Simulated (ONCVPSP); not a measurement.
# An ONCV potential for Li, from input to tests

Do these settings give a usable potential? It is generated, then checked for transferability, scattering, ghosts and hardness.

Program: ONCVPSP 4.0.1. Reference atom: LDA (Perdew-Wang 92), scalar-relativistic, spherical and spin-unpolarised. All values are calculated.

## (1) The design

The settings as typed:

```json
{
 "element": "lithium (Li, Z = 3)",
 "type": "optimised norm-conserving Vanderbilt (ONCV)",
 "frozen core": "[He]",
 "valence charge": "1",
 "reference configuration": "2s1",
 "partial waves": "2s: rc 3.45 bohr, ncon 4, nbas 8, qcut 2.2 1/bohr, 2 projectors, debl 0.6 Ha; p scattering state at 0.4 Ha: rc 3.65 bohr, ncon 5, nbas 9, qcut 1.8 1/bohr, 2 projectors, debl 2.2 Ha; d scattering state at 0.02 Ha: rc 2.80 bohr, ncon 4, nbas 9, qcut 3.8 1/bohr, 2 projectors, debl 1.4 Ha",
 "local potential": "polynomial inside 2.50 bohr (lpopt 5, dvloc0 3 Ha)",
 "core correction": "Teter function, fcfact 4.75, rcfact 1.25"
}
```

An earlier all-electron run gives the scale for the radii.

All-electron outer shells of the reference configuration (LDA (PZ), scalar-relativistic, ld1.x):

| shell | level (eV) | outermost node (bohr) | outermost maximum (bohr) |
| --- | --- | --- | --- |
| 1s | -51.10 | – | 0.36 |
| 2s | -2.88 | 0.84 | 3.12 |
| 2p | -1.13 | – | 3.91 |

## (2) Generating the potential

Contents of Li.dat:

```
# ATOM AND REFERENCE CONFIGURATION
# atsym  z   nc   nv     iexc    psfile
  Li 3.00    1    1  -001012      upf
#
#   n    l    f
    1    0    2.00
    2    0    1.00
#
# PSEUDOPOTENTIAL AND OPTIMIZATION
# lmax
    2
#
#   l,   rc,      ep,       ncon, nbas, qcut
    0    3.45    0.00    4    8    2.20
    1    3.65    0.40    5    9    1.80
    2    2.80    0.02    4    9    3.80
#
# LOCAL POTENTIAL
# lloc, lpopt,  rc(5),   dvloc0
    4    5    2.50    3.00
#
# VANDERBILT-KLEINMAN-BYLANDER PROJECTORs
# l, nproj, debl
    0    2    0.60
    1    2    2.20
    2    2    1.40
#
# MODEL CORE CHARGE
# icmod, fcfact, rcfact
    3    4.75    1.25
#
# LOG DERIVATIVE ANALYSIS
# epsh1, epsh2, depsh
   -2.00    5.00    0.02
#
# OUTPUT GRID
# rlmax, drl
    6.00    0.01
#
# TEST CONFIGURATIONS
# ncnf
    2
# nvcnf
#   n    l    f
    1
    2    0    0.50
#
    2
    2    0    0.00
    2    1    1.00
#
```

Run with:

```sh
$ oncvpsp.x < Li.dat > Li.out
```

What the program wrote to Li.out (without the consistency checks and plot data):

```text
ONCVPSP  (Optimized Norm-Conservinng Vanderbilt PSeudopotential)
scalar-relativistic version 4.0.1

#   n    l    f        energy (Ha)
    1    0    2.00    -1.8783780E+00
    2    0    1.00    -1.0560789E-01

Reference configufation results
  iterations    22
  all-electron total energy (Ha)   -7.33540059D+00

Begin loop to  construct optimized pseudo wave functions
and semi-local pseudopoentials for all angular momenta

   Wellstate for l =  0  n =  4
     eigenvalue =   0.4944
     asymptotic potential =   0.9944
     half-point radius =  8.9261

Calculating optimized projector #   1

 for l=   0

    Fraction of norm inside rc  0.445868
    Optimizing pswf for qcut=   2.20 a_B^-1,  ecut=   2.43 Ha
    Residual kinetic energy error=  5.75D-05 Ha

    Energy error per electron        Cutoff
         Ha          eV             Ha
         0.01000     0.27211        0.26
         0.00100     0.02721        1.30
         0.00010     0.00272        2.37
         0.00001     0.00027        9.85

Calculating optimized projector #   2

 for l=   0

    Fraction of norm inside rc  0.172478
    Optimizing pswf for qcut=   2.20 a_B^-1,  ecut=   2.43 Ha
    Residual kinetic energy error=  7.08D-04 Ha

    Energy error per electron        Cutoff
         Ha          eV             Ha
         0.01000     0.27211        1.31
         0.00100     0.02721        2.33
         0.00010     0.00272        5.37
         0.00001     0.00027       16.30

WARNING wellstate: moderately localized bound state found for n= 2 l=  1
WARNING scattering state with energy  0.05000000
WARNING will be used for the first projector

   Wellstate for l =  1  n =  3
     eigenvalue =   0.0500
     asymptotic potential =   0.5500
     half-point radius = 23.1774

   Wellstate for l =  1  n =  6
     eigenvalue =   2.2500
     asymptotic potential =   2.7500
     half-point radius =  6.5158

Calculating optimized projector #   1

 for l=   1

    Fraction of norm inside rc  0.170842
    Optimizing pswf for qcut=   1.80 a_B^-1,  ecut=   1.62 Ha
    Residual kinetic energy error=  1.61D-03 Ha

    Energy error per electron        Cutoff
         Ha          eV             Ha
         0.01000     0.27211        0.82
         0.00100     0.02721        1.86
         0.00010     0.00272       12.85
         0.00001     0.00027       18.60

Calculating optimized projector #   2

 for l=   1

    Fraction of norm inside rc  0.230181
    Optimizing pswf for qcut=   1.80 a_B^-1,  ecut=   1.62 Ha
    Residual kinetic energy error=  6.50D-01 Ha

    Energy error per electron        Cutoff
         Ha          eV             Ha
         0.01000     0.27211       23.50
         0.00100     0.02721       26.41
         0.00010     0.00272       30.65
         0.00001     0.00027       36.77

   Wellstate for l =  2  n =  3
     eigenvalue =   0.0200
     asymptotic potential =   0.5200
     half-point radius = 58.6792

   Wellstate for l =  2  n =  5
     eigenvalue =   1.4200
     asymptotic potential =   1.9200
     half-point radius =  6.0606

Calculating optimized projector #   1

 for l=   2

    Fraction of norm inside rc  0.001305
    Optimizing pswf for qcut=   3.81 a_B^-1,  ecut=   7.25 Ha
    Residual kinetic energy error=  2.09D-08 Ha

    Energy error per electron        Cutoff
         Ha          eV             Ha
         0.01000     0.27211        0.05
         0.00100     0.02721        0.27
         0.00010     0.00272        0.62
         0.00001     0.00027        1.41

Calculating optimized projector #   2

 for l=   2

    Fraction of norm inside rc  0.222751
    Optimizing pswf for qcut=   3.81 a_B^-1,  ecut=   7.25 Ha
    Residual kinetic energy error=  5.70D-05 Ha

    Energy error per electron        Cutoff
         Ha          eV             Ha
         0.01000     0.27211        2.91
         0.00100     0.02721        5.02
         0.00010     0.00272        6.93
         0.00001     0.00027       12.50

Construct Vanderbilt / Kleinmman-Bylander projectors

B matrix Hermiticity error, ll=   0
   1   2   -5.3079E-06

  Orthonormal projector coefficients  1.9005E+00 -1.4342E+00

B matrix Hermiticity error, ll=   1
   1   2   -1.8853E-06

  Orthonormal projector coefficients -2.2421E+01 -1.6401E+00

B matrix Hermiticity error, ll=   2
   1   2   -1.0254E-06

  Orthonormal projector coefficients -2.3993E+00 -6.0708E-01

Model core correction analysis
  based on d2Exc/dn_idn_j

d2excae - all-electron derivatives

   -5.063946D-02

d2excps - pseudofunction derivatives with no core correction

   -5.398886D-02

rms 2nd derivative error    3.349402E-03

rmatch, rhocmatch    1.6183    0.0417

Teter function model core charge with specified parameters

d2excps - pseudofunction derivatives with core correction

   -5.133941D-02

rms 2nd derivative error    6.999515E-04

Pseudoatom total energy   -0.192341

Diagnostic tests using Vanderbilt-Kleinman-Bylander pseudopotentials
  1 or more projectors used as specified by nproj input data

   l    rcore       rmatch      e in        delta e   norm test  slope test

   0   3.4594582   3.5644948  -0.1056079  -0.0000001   1.0000041   1.0000079
   0   3.4594582   3.5644948   0.4943921   0.0000007   1.0000229   1.0000229

   1   3.6508157   3.7616624   0.0500000   0.0000001   1.0000043   1.0000043
run_diag: lschvkbbe ERROR   2   4   1  60  2.25000000E+00  2.52500000E+00
   1   3.6508157   3.7616624   2.2500000   0.2750000 233.4550696   0.0601858

   2   2.8059425   2.8911369   0.0200000   0.0000007   1.0000074   1.0000074
   2   2.8059425   2.8911369   1.4200000   0.0000004   1.0000566   1.0000566

 Testing for bound ghosts
   n   l    E NL Schr. Eq   E Basis Diag.   E Cutoff

   1   0       -0.105608       -0.104335     21.80

       1                      -12.537617     29.66  WARNING - GHOST(-)
   2   1       -0.037620       -0.033450     29.66

 Testing for highly-localized positive-energy ghosts
       l    <radius>/rc     E Basis Diag.   E Cutoff

       1        0.778776        2.493359     29.66  WARNING - GHOST(+)

       1        0.762591       12.614162     29.66  WARNING - GHOST(+)

       1        0.913649       19.199279     29.66  WARNING - GHOST(+)

Test configuration 0

   n   l     f        eae           eps        diff
   1   0  2.0000   -1.87837795
   2   0  1.0000   -0.10560789   -0.10560799   -1.02D-07

    Total energies and differences
      AE_ref= -7.33540059D+00  AE_tst= -7.33540059D+00  dif=  0.00D+00
      PS_ref= -1.92340676D-01  PS_tst= -1.92340676D-01  dif= -4.44D-16
      PSP excitation error=  4.44D-16

Test configuration 1

   n   l     f        eae           eps        diff
   1   0  2.0000   -2.02100373
   2   0  0.5000   -0.19545160   -0.19538577    6.58D-05

    Total energies and differences
      AE_ref= -7.33540059D+00  AE_tst= -7.26032484D+00  dif=  7.51D-02
      PS_ref= -1.92340676D-01  PS_tst= -1.17276369D-01  dif=  7.51D-02
      PSP excitation error=  1.14D-05

Test configuration 2

   n   l     f        eae           eps        diff
   1   0  2.0000   -1.93142801
   2   1  1.0000   -0.05812177   -0.05461587    3.51D-03

    Total energies and differences
      AE_ref= -7.33540059D+00  AE_tst= -7.27098793D+00  dif=  6.44D-02
      PS_ref= -1.92340676D-01  PS_tst= -1.24650903D-01  dif=  6.77D-02
      PSP excitation error= -3.28D-03
```

Wall time 3.8 s (1 thread of Intel Xeon Platinum 8375C at 2.90GHz, shared host).

The projector energies used in the p channel were 0.050, 2.250 Ha; the program set a typed value aside.

Partial waves on a coarse radial grid (AE all-electron, PS pseudo):

| r (bohr) | 2s AE | 2s PS |
| --- | --- | --- |
| 0.182 | -0.1700 | 0.0329 |
| 0.365 | -0.1851 | 0.0663 |
| 0.548 | -0.1323 | 0.1004 |
| 0.730 | -0.0532 | 0.1356 |
| 0.912 | 0.0332 | 0.1725 |
| 1.095 | 0.1176 | 0.2113 |
| 1.277 | 0.1946 | 0.2508 |
| 1.460 | 0.2631 | 0.2906 |
| 1.642 | 0.3220 | 0.3292 |
| 1.825 | 0.3720 | 0.3661 |
| 2.007 | 0.4132 | 0.4005 |
| 2.190 | 0.4465 | 0.4321 |
| 2.372 | 0.4721 | 0.4598 |
| 2.555 | 0.4911 | 0.4826 |
| 2.738 | 0.5040 | 0.4994 |
| 2.920 | 0.5113 | 0.5096 |
| 3.102 | 0.5139 | 0.5135 |
| 3.285 | 0.5124 | 0.5124 |
| 3.468 | 0.5073 | 0.5073 |
| 3.650 | 0.4992 | 0.4992 |
| 3.832 | 0.4887 | 0.4887 |
| 4.015 | 0.4760 | 0.4760 |
| 4.198 | 0.4616 | 0.4616 |
| 4.380 | 0.4461 | 0.4461 |
| 4.562 | 0.4295 | 0.4295 |
| 4.745 | 0.4122 | 0.4122 |

Densities times 4π (e/bohr³); a dash where the program caps the true core:

| r (bohr) | pseudo valence | true core | model core |
| --- | --- | --- | --- |
| 0.182 | 0.03277 | – | 0.1928 |
| 0.548 | 0.0336 | – | 0.1566 |
| 0.912 | 0.03578 | – | 0.1027 |
| 1.277 | 0.03858 | – | 0.05314 |
| 1.642 | 0.04019 | 0.03737 | 0.02095 |
| 2.007 | 0.03982 | 0.007079 | 0.005865 |
| 2.372 | 0.03757 | 0.001392 | 0.001001 |
| 2.738 | 0.03327 | 0.0002799 | 6.259e-05 |
| 3.102 | 0.02741 | 5.792e-05 | 7.303e-07 |
| 3.468 | 0.0214 | 1.209e-05 | 3.718e-06 |
| 3.832 | 0.01626 | 2.581e-06 | 4.807e-07 |
| 4.198 | 0.01209 | 5.655e-07 | 1e-07 |
| 4.562 | 0.008866 | 1e-07 | 1.754e-07 |

## (3) The configuration tests of the same run

The tests as a table, with energies relative to 2s1.

| valence configuration | charge | ΔE all-electron (eV) | error AE − PS (meV) |
| --- | --- | --- | --- |
| 2s0.5 | +0.5 | 2.043 | +0.3 |
| 2s0 2p1 | 0 | 1.753 | -89 |

## (4) Does it scatter like the atom?

Taken from the files of the generation run. The phase is arctan(r·R′/R) of the radial function R, unwrapped, with energies in Ha. A pole is an energy at which the radial function vanishes at the test radius. The pseudo phase is shifted by a multiple of π to meet the all-electron one at the reference energy. Levels narrower than the energy grid can be missing from the poles. The last column is the largest difference on the grid between −0.5 and +0.5 Ha.

| channel | radius (bohr) | reference (Ha) | poles AE | poles PS | window around the reference with phases within 0.05 rad (Ha) | largest difference near zero (rad) |
| --- | --- | --- | --- | --- | --- | --- |
| s | 3.50 | -0.11 | -1.86, 0.26, 1.94, 4.55 | 0.26, 1.88, 4.78 | -1.9 to 2.4 | 0.000 |
| p | 3.69 | 0.05 | 0.25, 1.45, 3.44 | 0.39, 2.54 | 0.0 to 0.2 | 0.334 |
| d | 2.84 | 0.02 | 1.53, 4.34 | 1.53, 4.51 | below 2.6 | 0.000 |

Phases (rad) along the scan:

| E (Ha) | p AE | p PS | s AE | s PS |
| --- | --- | --- | --- | --- |
| -1.98 | 1.409 | 1.430 | 1.393 | -1.748 |
| -1.62 | 1.388 | 1.416 | -1.773 | -1.774 |
| -1.26 | 1.356 | 1.395 | -1.813 | -1.813 |
| -0.90 | 1.302 | 1.359 | -1.886 | -1.887 |
| -0.54 | 1.175 | 1.279 | -2.087 | -2.088 |
| -0.18 | 0.435 | 0.769 | -3.582 | -3.582 |
| 0.18 | -1.479 | -1.438 | -4.647 | -4.647 |
| 0.54 | -2.074 | -1.615 | -4.944 | -4.944 |
| 0.90 | -4.395 | -1.681 | -6.455 | -6.474 |
| 1.26 | -4.650 | -1.734 | -7.621 | -7.629 |
| 1.62 | -4.764 | -1.801 | -7.780 | -7.790 |
| 1.98 | -4.946 | -1.954 | -7.861 | -7.876 |
| 2.34 | -7.008 | -4.056 | -7.939 | -7.974 |
| 2.70 | -7.694 | -4.846 | -8.094 | -8.260 |
| 3.06 | -7.797 | -5.069 | -9.578 | -10.417 |
| 3.42 | -7.851 | -5.498 | -10.765 | -10.815 |
| 3.78 | -7.902 | -6.610 | -10.897 | -10.904 |
| 4.14 | -7.983 | -7.301 | -10.953 | -10.947 |
| 4.50 | -8.341 | -7.526 | -10.991 | -10.977 |
| 4.86 | -10.663 | -7.628 | -11.026 | -11.001 |

## (5) Convergence and ghost test

Read off the output, the cutoffs (Ha) at which the residual kinetic energy of the hardest occupied pseudo-wave falls to 1 and 0.1 mHa per electron: 1.3 Ha and 2.4 Ha.

The program's own ghost test: GHOST(-) flagged for p at -341.2 eV; GHOST(+) flagged for p at 67.8 eV, p at 343.2 eV, p at 522.4 eV.

Cutoff (Ha) at which the first wave of each channel reaches a given error (Ha per electron):

| error | s | p | d |
| --- | --- | --- | --- |
| 1.0e-02 | 0.3 | 0.8 | 0.1 |
| 3.2e-03 | 0.5 | 1.3 | 0.2 |
| 1.0e-03 | 1.3 | 1.9 | 0.3 |
| 3.2e-04 | 1.8 | 4.4 | 0.4 |
| 1.0e-04 | 2.4 | 12.8 | 0.6 |
| 3.2e-05 | 3.3 | 16.8 | 0.9 |
| 1.0e-05 | 9.8 | 18.6 | 1.4 |

## (6) Results

```
                                                quantity                                 value
  cutoffs for 1 and 0.1 mHa per electron, occupied waves                     1.3 Ha and 2.4 Ha
                                            bound ghosts                       p at -341.17 eV
                                          GHOST(+) flags  p at 68 eV, p at 343 eV, p at 522 eV
                            largest test error (AE − PS)                  -89 meV, for 2s0 2p1
largest phase difference near zero energy, channels read                             0.334 rad
 rms error of d²Exc/dn², without and with the model core                     3.35 and 0.70 mHa
                 projector energies reset by the program                    p: 0.050, 2.250 Ha
```

**Reading.** A bound ghost (p) makes it unfit for use: electrons can fall into a state that the atom doesn't have. By total energies transferability is fair: the largest error is 89 meV on 1.8 eV, for 2s0 2p1. By its cutoff, 1.3 Ha for the looser tolerance, it is soft on the atom at that tolerance. That counts occupied waves only; other projectors can need more. Of the channels read, p scatters worst near zero energy, by up to 0.33 rad. The program also flags highly localised states, GHOST(+) (p). All of this concerns the isolated atom, not yet a solid.
